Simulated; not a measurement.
**A series on the Cu3Au structure: Mg3Sc, Sr3Sc, Ba3Sc: table of relaxed lattice constants and trends**

Aim: a table of relaxed lattice constants and trends, for a series on the Cu3Au structure: Mg3Sc, Sr3Sc, Ba3Sc, run from a script.

All numbers are computed with the Python package of the program. Level of theory: DFT PBEsol, plane waves, PAW.

### Step 1. Starting point

Mg3Sc Pm-3m: Symmetry: Pm-3m, No. 221, cubic system. The conventional cell has a = 4.510 Å, b = 4.510 Å, c = 4.510 Å, α = 90.00°, β = 90.00°, γ = 90.00°. Around Sc (site symmetry m-3m) lie 12 Mg at 3.19 Å. Mg (site symmetry 4/mmm) is surrounded by 4 Sc at 3.19 Å and 8 Mg at 3.19 Å.

Sr3Sc Pm-3m: The structure is cubic, space group Pm-3m (No. 221). Conventional cell: a = 5.300 Å, b = 5.300 Å, c = 5.300 Å, α = 90.00°, β = 90.00°, γ = 90.00°. Around Sc (site symmetry m-3m) lie 12 Sr at 3.75 Å. Sr (site symmetry 4/mmm) has 4 Sc at 3.75 Å and 8 Sr at 3.75 Å as nearest neighbours.

Ba3Sc Pm-3m: The structure is cubic, space group Pm-3m (No. 221). The conventional cell has a = 5.590 Å, b = 5.590 Å, c = 5.590 Å, α = 90.00°, β = 90.00°, γ = 90.00°. Sc (site symmetry m-3m) has 12 Ba at 3.95 Å as nearest neighbours. Ba (site symmetry 4/mmm) is surrounded by 4 Sc at 3.95 Å and 8 Ba at 3.95 Å.

The script holds or builds the structure itself.

### Step 2. Script

Contents of mg3sc.py:

```python
"""A chemical series on the Cu3Au structure: relaxed cells and their trends."""

import warnings

import dft
import matplotlib.pyplot as plt
import numpy as np


def cu3au(A, B, a):
    return (
        dft.Lattice.cubic(a)
        .space_group(221)
        .atom(A, [0, 0, 0])
        .atom(B, [0, 0.5, 0.5])
    )


def run_phase(name, crystal, relax=True):
    calc = (
        crystal.calculation()
        .functional("PBEsol")
        .basis(520)
        .kpoints(spacing=0.16)
        .occupations("gaussian", width=0.05)
        .stress()
        .band_table()
    )
    if relax:
        calc = calc.relax(force_tolerance=0.03, cell=True)
    return calc.run()

def bulk_modulus(name, outcome, step=0.02):
    # B = -V dP/dV from the pressures of two uniformly scaled cells, atoms held at their fractions
    pressure = []
    for factor in (1 - step, 1.0, 1 + step):
        cell = dft.Crystal(lattice=dft.Lattice.of(outcome.lattice.cell_ang * factor ** (1 / 3)))
        for site in outcome.report["lattice"]["sites"]:
            cell = cell.atom(site["symbol"], site["position_frac"])
        pressure.append(np.trace(run_phase(name, cell, relax=False).report["stress_gpa"]) / 3)
    slope, bend = (pressure[0] - pressure[2]) / (2 * step), abs(pressure[0] + pressure[2] - 2 * pressure[1])
    # a jump of mesh or basis between the cells shows as a kink: no modulus then
    return float(slope) if bend < 12 * step**2 * abs(slope) + 0.15 and abs(pressure[1]) < 1.5 else float("nan")


def volume_per_atom(outcome):
    return abs(np.linalg.det(outcome.lattice.cell_ang)) / len(outcome.lattice.sites)

# the lattice constants below are starting guesses
warnings.simplefilter("ignore", dft.DeckWarning)

phases = {}
phases["Mg3Sc"] = cu3au("Sc", "Mg", 4.51)
phases["Sr3Sc"] = cu3au("Sc", "Sr", 5.3)
phases["Ba3Sc"] = cu3au("Sc", "Ba", 5.59)

done = {}
for name, crystal in phases.items():
    done[name] = run_phase(name, crystal)
    print(f"{name}: {done[name].report['energy_sigma0_ev']:.4f} eV, {len(done[name].lattice.sites)} atoms")

rows = [(name, float(np.linalg.norm(o.lattice.cell_ang[0])), volume_per_atom(o), bulk_modulus(name, o)) for name, o in done.items()]
print("  compound       a (A)  V (A^3/atom)     B (GPa)")
for row in rows:
    print(f"{str(row[0]):>10}  {row[1]:10.3f}  {row[2]:12.3f}  {row[3]:10.0f}")
plt.figure(figsize=(4.5, 3))
plt.bar([row[0] for row in rows], [row[2] for row in rows])
plt.ylabel("V (A^3/atom)")
plt.tight_layout()
plt.savefig("series.png", dpi=100)
```

### Step 3. The calls as engine input

The engine receives this input (first run):

```yaml
crystal:
  lattice:
    bravais: cubic
    a: 4.51
  space_group: 221
  atoms:
    - { symbol: Sc, position: [0.0, 0.0, 0.0] }
    - { symbol: Mg, position: [0.0, 0.5, 0.5] }
basis:
  ecutwfc: 520.0
kpoints:
  mp_grid:
    kspacing: 0.16
hamiltonian:
  xc: pbesol
scf:
  occupations:
    method: gaussian
    width: 0.05
relax:
  f_tol: 0.03
  cell: {}
output:
  stress: true
  eigenvalues: true
```

### Step 4. The run

The run is started by

```console
python mg3sc.py
```

The log of the run:

```text
Mg3Sc: -7847.6350 eV, 4 atoms
Sr3Sc: -12586.7970 eV, 4 atoms
Ba3Sc: -19697.9809 eV, 4 atoms
  compound       a (A)  V (A^3/atom)     B (GPa)
     Mg3Sc       4.477        22.441          45
     Sr3Sc       5.523        42.114          17
     Ba3Sc       5.625        44.486          13
```

It took 3.9 min on 1 thread of Arm Neoverse V1, shared host; peak memory 0.72 GiB.

### Step 5. The runs side by side

The 12 runs, in the order started:

```
run   kind of run           system  energy (eV/atom)  final volume (Å³/atom)  pressure (GPa)  SCF cycles in all  CPU time (s)
  1    relaxation  Mg3Sc (4 atoms)        -1961.9088                   22.44            0.04                 17            21
  2    relaxation  Sr3Sc (4 atoms)        -3146.6993                   42.11            0.01                 32            62
  3    relaxation  Ba3Sc (4 atoms)        -4924.4952                   44.49            0.00                 26            66
  4  single point  Mg3Sc (4 atoms)        -1961.9074                   21.99            0.98                  7           6.3
  5  single point  Mg3Sc (4 atoms)        -1961.9088                   22.44            0.04                  7           5.5
  6  single point  Mg3Sc (4 atoms)        -1961.9077                   22.89           -0.81                  7           5.6
  7  single point  Sr3Sc (4 atoms)        -3146.6984                   41.27            0.36                  7            12
  8  single point  Sr3Sc (4 atoms)        -3146.6993                   42.11            0.01                  7            11
  9  single point  Sr3Sc (4 atoms)        -3146.6983                   42.96           -0.31                  8            12
 10  single point  Ba3Sc (4 atoms)        -4924.4946                   43.60            0.25                  6            13
 11  single point  Ba3Sc (4 atoms)        -4924.4950                   44.49           -0.02                  6           7.8
 12  single point  Ba3Sc (4 atoms)        -4924.4940                   45.38           -0.27                  6             8
```

Energies are extrapolated to zero smearing width, as in the script. Totals carry meaning only in balanced differences at one level of theory.

### Step 6. How the relaxation of run 1 went

Relaxation path:

```
step  energy from step 1 (eV/cell)  largest force component (eV/Å)  pressure (GPa)  volume (Å³)
   1                        0.0000                          0.0000           -0.89        91.73
   2                       -0.0053                          0.0000            0.04        89.76
   3                       -0.0053                          0.0000            0.04        89.76
```

Step 1 is the start. Step 3 repeats the geometry before it on a plane-wave basis chosen anew for that cell, so its energy need not be comparable with the rows above.

|  | before | after | change |
| --- | --- | --- | --- |
| a (Å) | 4.510 | 4.477 | -0.7 % |
| b (Å) | 4.510 | 4.477 | -0.7 % |
| c (Å) | 4.510 | 4.477 | -0.7 % |
| volume (Å³/atom) | 22.93 | 22.44 | -2.1 % |
| shortest distance (Å) | 3.189 | 3.166 | -0.7 % |
| space group (0.01 Å) | Pm-3m | Pm-3m | same |

The run keeps the 48 symmetry operations of the start, so it could not have lowered the symmetry.

### Step 7. The relaxation of run 3, step by step

Relaxation path:

| step | E - E(step 1) (eV/cell) | largest force component (eV/Å) | pressure (GPa) | volume (Å³) |
| --- | --- | --- | --- | --- |
| 1 | 0.0000 | 0.0000 | 0.23 | 174.68 |
| 2 | -0.0014 | 0.0000 | 0.14 | 175.90 |
| 3 | -0.0023 | 0.0000 | 0.00 | 177.95 |
| 4 | -0.0024 | 0.0000 | 0.00 | 177.95 |

Step 1 is the start. Step 4 repeats the geometry before it on a plane-wave basis chosen anew for that cell, so its energy need not be comparable with the rows above.

|  | before | after | change |
| --- | --- | --- | --- |
| a (Å) | 5.590 | 5.625 | +0.6 % |
| b (Å) | 5.590 | 5.625 | +0.6 % |
| c (Å) | 5.590 | 5.625 | +0.6 % |
| volume (Å³/atom) | 43.67 | 44.49 | +1.9 % |
| shortest distance (Å) | 3.953 | 3.977 | +0.6 % |
| space group (0.01 Å) | Pm-3m | Pm-3m | same |

Forces and stress were held to the start's 48 operations: a distortion of lower symmetry was not tested.

### Step 8. Summary of results

| quantity | value |
| --- | --- |
| runs compared | 12 |
| Mg3Sc (run 1): relaxed volume, space group | 22.44 Å³/atom, Pm-3m |
| Sr3Sc (run 2): relaxed volume, space group | 42.11 Å³/atom, Pm-3m |
| Ba3Sc (run 3): relaxed volume, space group | 44.49 Å³/atom, Pm-3m |

**Reading.** From smallest to largest: Mg3Sc (22.44 Å³), Sr3Sc (42.11 Å³) and Ba3Sc (44.49 Å³). The largest is 98 % above the smallest. In run 1, over 1 move the cell shrank by 2.1 % in volume, and the space group stayed Pm-3m. In run 3, over 2 moves the cell grew by 1.9 % in volume, and the space group stayed Pm-3m. Notes:
- The bulk modulus is taken at fixed shape and positions, an upper value where these are free.
- Pressure is positive in compression.
- The cells are built on a prototype by substitution; a member may or may not take this structure in nature. Whether this is the phase that is stable at ambient conditions was not tested.
